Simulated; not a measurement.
**Ag3O: one candidate of a structure search**

Where does this trial cell of Ag3O go when cell and atoms are let free?

Method: DFT PBE, scalar-relativistic, plane waves, PAW.

### 1 Starting point

The structure is cubic, space group Im-3m (No. 229). The conventional cell has a = 5.530 Å, b = 5.530 Å, c = 5.530 Å, α = 90.00°, β = 90.00°, γ = 90.00°. Ag (site symmetry 4/mmm) is surrounded by 4 Ag at 2.76 Å and 2 O at 2.76 Å. O (site symmetry m-3m) is surrounded by 6 Ag at 2.76 Å.

Structure file:

```xyz
4
Lattice="-2.7649 2.7649 2.7649 2.7649 -2.7649 2.7649 2.7649 2.7649 -2.7649" Properties=species:S:1:pos:R:3 pbc="T T T"
Ag    2.7649    0.0000    0.0000
Ag    0.0000    2.7649    0.0000
Ag    0.0000    0.0000    2.7649
O     0.0000    0.0000    0.0000
```

A structure generator made this guess: random cell by space group and Wyckoff sites (Im-3m, No. 229). The dimensions are guesses.

### 2 The guess as it stands, on a coarse mesh

The input, input.yaml:

```yaml
crystal:
  lattice:
    - [-2.76486447, 2.76486447, 2.76486447]
    - [2.76486447, -2.76486447, 2.76486447]
    - [2.76486447, 2.76486447, -2.76486447]
  atoms:
    - { symbol: Ag, position: [0.0, 0.5, 0.5] }
    - { symbol: Ag, position: [0.5, 0.0, 0.5] }
    - { symbol: Ag, position: [0.5, 0.5, 0.0] }
    - { symbol: O, position: [0.0, 0.0, 0.0] }
basis:
  ecutwfc: 420
kpoints:
  mp_grid: { grid: [4, 4, 4] }
hamiltonian:
  xc: pbe
scf:
  occupations: { method: gaussian, width: 0.1 }
  lower_state_search: "off"
output:
  forces: true
  stress: true
  eigenvalues: true
```

Started as:

```sh
dft run input.yaml --threads 1 --pin off --max-ram 2560MiB --backend cpu --events-out ev --progress --plain --runs-dir out
```

Output (excerpt; [...] marks lines left out):

```text
[...]
SCF converged after 7 iterations
Free energy (F): -23334.355864 eV
[...]
E sigma→0 (E₀):  -23334.345429 eV
Entropy (-TS):   -0.020870 eV (-5.217 meV/atom)
Fermi energy:    9.215590 eV
[...]
--- Forces (eV/Å), atoms counted from 1 ---
  atom   1  Ag    -0.00000000    -0.00000000     0.00000000
  atom   2  Ag     0.00000000    -0.00000000     0.00000000
  atom   3  Ag     0.00000000    -0.00000000     0.00000000
  atom   4  O     -0.00000000     0.00000000    -0.00000000
[...]
--- Stress (GPa, compression-positive) ---
       -8.046558       0.000000      -0.000000
        0.000000      -8.046558       0.000000
        0.000000       0.000000      -8.046558
  P = ⅓ Tr σ = -8.0466 GPa (-80.466 kbar)
--- Band table (eV; the first three rows and the last of 8) ---
[...]
```

Run time: 1.4 s. Hardware: 1 thread of Arm Neoverse V2, shared host; peak memory 0.31 GiB.

The probe gives pressure -8.0 GPa, largest force 0.00 eV/Å, gap on this mesh none (metal). A guess like this is first relaxed loosely on the coarse mesh.

### 3 Spin check on a coarse mesh

Edit input.yaml of step 2 so:

```diff
@@ -6,5 +6,5 @@
   atoms:
-    - { symbol: Ag, position: [0.0, 0.5, 0.5] }
-    - { symbol: Ag, position: [0.5, 0.0, 0.5] }
-    - { symbol: Ag, position: [0.5, 0.5, 0.0] }
+    - { symbol: Ag, position: [0.0, 0.5, 0.5], spin: 1.0 }
+    - { symbol: Ag, position: [0.5, 0.0, 0.5], spin: 1.0 }
+    - { symbol: Ag, position: [0.5, 0.5, 0.0], spin: 1.0 }
     - { symbol: O, position: [0.0, 0.0, 0.0] }
@@ -23 +23,4 @@
   eigenvalues: true
+  populations: true
+magnetization:
+  spin_polarized: true
```

Started as:

```sh
dft run input.yaml --threads 1 --pin off --max-ram 2560MiB --backend cpu --events-out ev --progress --plain --runs-dir out
```

Output (excerpt; [...] marks lines left out):

```text
[...]
SCF converged after 19 iterations
Magnetization: 0.3556 μB (31.6778 up, 31.3222 down)
Absolute magnetization: 0.3575 μB (∫|ρ↑−ρ↓|, with the PAW one-centre terms)
Spin contamination: 0.0043 ħ² per cell (⟨S²⟩ above its minimum at these occupations)
[...]
       -8.033383       0.000000       0.000000
       -0.000000      -8.033383       0.000000
       -0.000000       0.000000      -8.033383
  P = ⅓ Tr σ = -8.0334 GPa (-80.334 kbar)
--- Band table (eV; the first three rows and the last of 16) ---
[...]
--- Löwdin populations: 4 sites ---
  site symbol       q [e]    m [muB]
     0     Ag     18.6601     0.0325
     1     Ag     18.6601     0.0325
     2     Ag     18.6601     0.0325
     3      O      6.7824     0.2614
  spilling = 0.003765 (of n_electrons = 63.000000)
```

It took 7 s on 1 thread of Arm Neoverse V2, shared host; peak memory 0.34 GiB.

Site by site:

```
atom  moment in the atom's sphere (μB)  Löwdin electrons
 Ag1                              0.02             18.66
 Ag2                              0.02             18.66
 Ag3                              0.02             18.66
  O4                              0.25              6.78
```

The Löwdin counts miss 0.24 of the 63 electrons, which the atomic orbitals do not span, so they are no charges.

The same cell is solved with trial moments on Ag. The largest site moment that stays is 0.25 μB and the cell's total 0.36 μB. 

(Continued in part 2 of 3.)
